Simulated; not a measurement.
# ZrGeSe: the cost of one run

All numbers are computed with an electronic-structure code through its Python package. Level of theory: DFT PBEsol, plane waves, PAW.

### 1 Starting point

The structure is tetragonal, space group P4/nmm (No. 129). The conventional cell has a = 3.690 Å, b = 3.690 Å, c = 8.240 Å, α = 90.00°, β = 90.00°, γ = 90.00°. Around Zr (site symmetry 4mm) lie 5 Se at 2.77 to 2.88 Å and 4 Ge at 2.88 Å. Ge (site symmetry -4m2) is surrounded by 4 Ge at 2.61 Å and 4 Zr at 2.88 Å. Se (site symmetry 4mm) has 5 Zr at 2.77 to 2.88 Å as nearest neighbours.

No structure file is read: the coordinates are typed or built in the script.

### 2 Script

File run_bands.py:

```python
# -*- coding: utf-8 -*-
'''Bands of ZrGeSe along a path through the zone.'''

import sys

import dft
import numpy as np

lattice = dft.Lattice.of(
    (3.69, 0.0, 0.0),
    (0.0, 3.69, 0.0),
    (0.0, 0.0, 8.24),
)
sites = [
    ('Zr', (0.0, 0.5, 0.268)),
    ('Zr', (0.5, 0.0, 0.732)),
    ('Ge', (0.0, 0.0, 0.0)),
    ('Ge', (0.5, 0.5, 0.0)),
    ('Se', (0.0, 0.5, 0.618)),
    ('Se', (0.5, 0.0, 0.382)),
]
structure = dft.Crystal(lattice=lattice)
for symbol, position in sites:
    structure = structure.atom(symbol, position)

# high-symmetry points in fractions of the reciprocal vectors
path = [
    ('G', (0.0, 0.0, 0.0)),
    ('X', (0.0, 0.5, 0.0)),
    ('M', (0.5, 0.5, 0.0)),
    ('G', (0.0, 0.0, 0.0)),
    ('Z', (0.0, 0.0, 0.5)),
]
calculation = structure.calculation()
calculation = calculation.kpoints(7, 7, 4)
calculation = calculation.functional('PBEsol')
calculation = calculation.mixing('anderson', beta=0.2).accuracy('medium')
calculation = calculation.basis(630).scf(extra_bands=4, lower_state_search='standard', self_checks='high')
calculation = calculation.occupations(dft.OccupationsMethod.FERMI_DIRAC, width=20 * dft.meV).band_structure([point for _, point in path], intervals=4)
calculation = calculation.scf(extra_bands=10)
calculation = calculation.band_table()
calculation = calculation.stress()
try:
    outcome = calculation.run()
except dft.NonConvergedError as error:
    sys.exit(f'no convergence: {error}')
except dft.RefusalError as error:
    sys.exit(f'input refused: {error}')
rep = outcome.report

print('%-22s %14.5f eV' % ('F = E - TS', rep['free_energy_ev']))
print('%-22s %14.5f eV' % ('E', rep['internal_energy_ev']))
print('%-22s %14.5f eV' % ('Harris-Foulkes', rep['harris_foulkes_ev']))
print('%-22s %14.5f eV' % ('Fermi level', rep['fermi_energy_ev']))

print('band  energy (eV)  occupation (first spin channel), at k =', rep['kpoints_frac'][0])
for band, (e, occ) in enumerate(zip(rep['eigenvalues_ev'][0], rep['occupations'][0]), start=1):
    print(f'{band:4d} {e:12.4f} {occ:9.4f}')

# pressure is a third of the trace
print('pressure by term (GPa)')
for term, tensor in rep['stress_terms_gpa'].items():
    if np.any(tensor):
        print(f'  {term:28s} {np.trace(np.array(tensor)) / 3:12.3f}')
print(f'  {"total":28s} {np.trace(np.array(rep["stress_gpa"])) / 3:12.3f}')

bands = outcome.band_structure()
fermi = bands.fermi_energy_ev
print(f'zero of the bands: {fermi:.3f} eV, the Fermi level found on the SCF mesh')
for spin, channel in enumerate(bands.channels):
    print('channel', spin, '- computed levels within 4 eV of the Fermi level')
    for i, (label, _) in enumerate(path):
        levels = channel.eigenvalues_ev[i * 4] - fermi
        print(f'  {label:3s}', ' '.join(f'{e:7.3f}' for e in levels if abs(e) < 4))
```

### 3 The input behind the calls

The package turns the script's settings into the engine's input:

```yaml
crystal:
  lattice:
    - [3.69, 0.0, 0.0]
    - [0.0, 3.69, 0.0]
    - [0.0, 0.0, 8.24]
  atoms:
    - { symbol: Zr, position: [0.0, 0.5, 0.268] }
    - { symbol: Zr, position: [0.5, 0.0, 0.732] }
    - { symbol: Ge, position: [0.0, 0.0, 0.0] }
    - { symbol: Ge, position: [0.5, 0.5, 0.0] }
    - { symbol: Se, position: [0.0, 0.5, 0.618] }
    - { symbol: Se, position: [0.5, 0.0, 0.382] }
accuracy: medium
basis:
  ecutwfc: 630.0
kpoints:
  mp_grid:
    grid: [7, 7, 4]
  band_path:
    path:
      - [0.0, 0.0, 0.0]
      - [0.0, 0.5, 0.0]
      - [0.5, 0.5, 0.0]
      - [0.0, 0.0, 0.0]
      - [0.0, 0.0, 0.5]
    npoints: 4
hamiltonian:
  xc: pbesol
scf:
  n_extra_bands: 10
  self_checks: high
  lower_state_search: standard
  mixing:
    algorithm: anderson
    beta: 0.2
  occupations:
    method: fermi_dirac
    width: 0.02
output:
  stress: true
  eigenvalues: true
```

### 4 Launch

Launch:

```sh
$ python run_bands.py
```

**Question.** How long does this script take on 1 thread of Arm Neoverse N1, shared host, and how much memory does it need?

About 58 s, with a peak of 0.63 GiB.
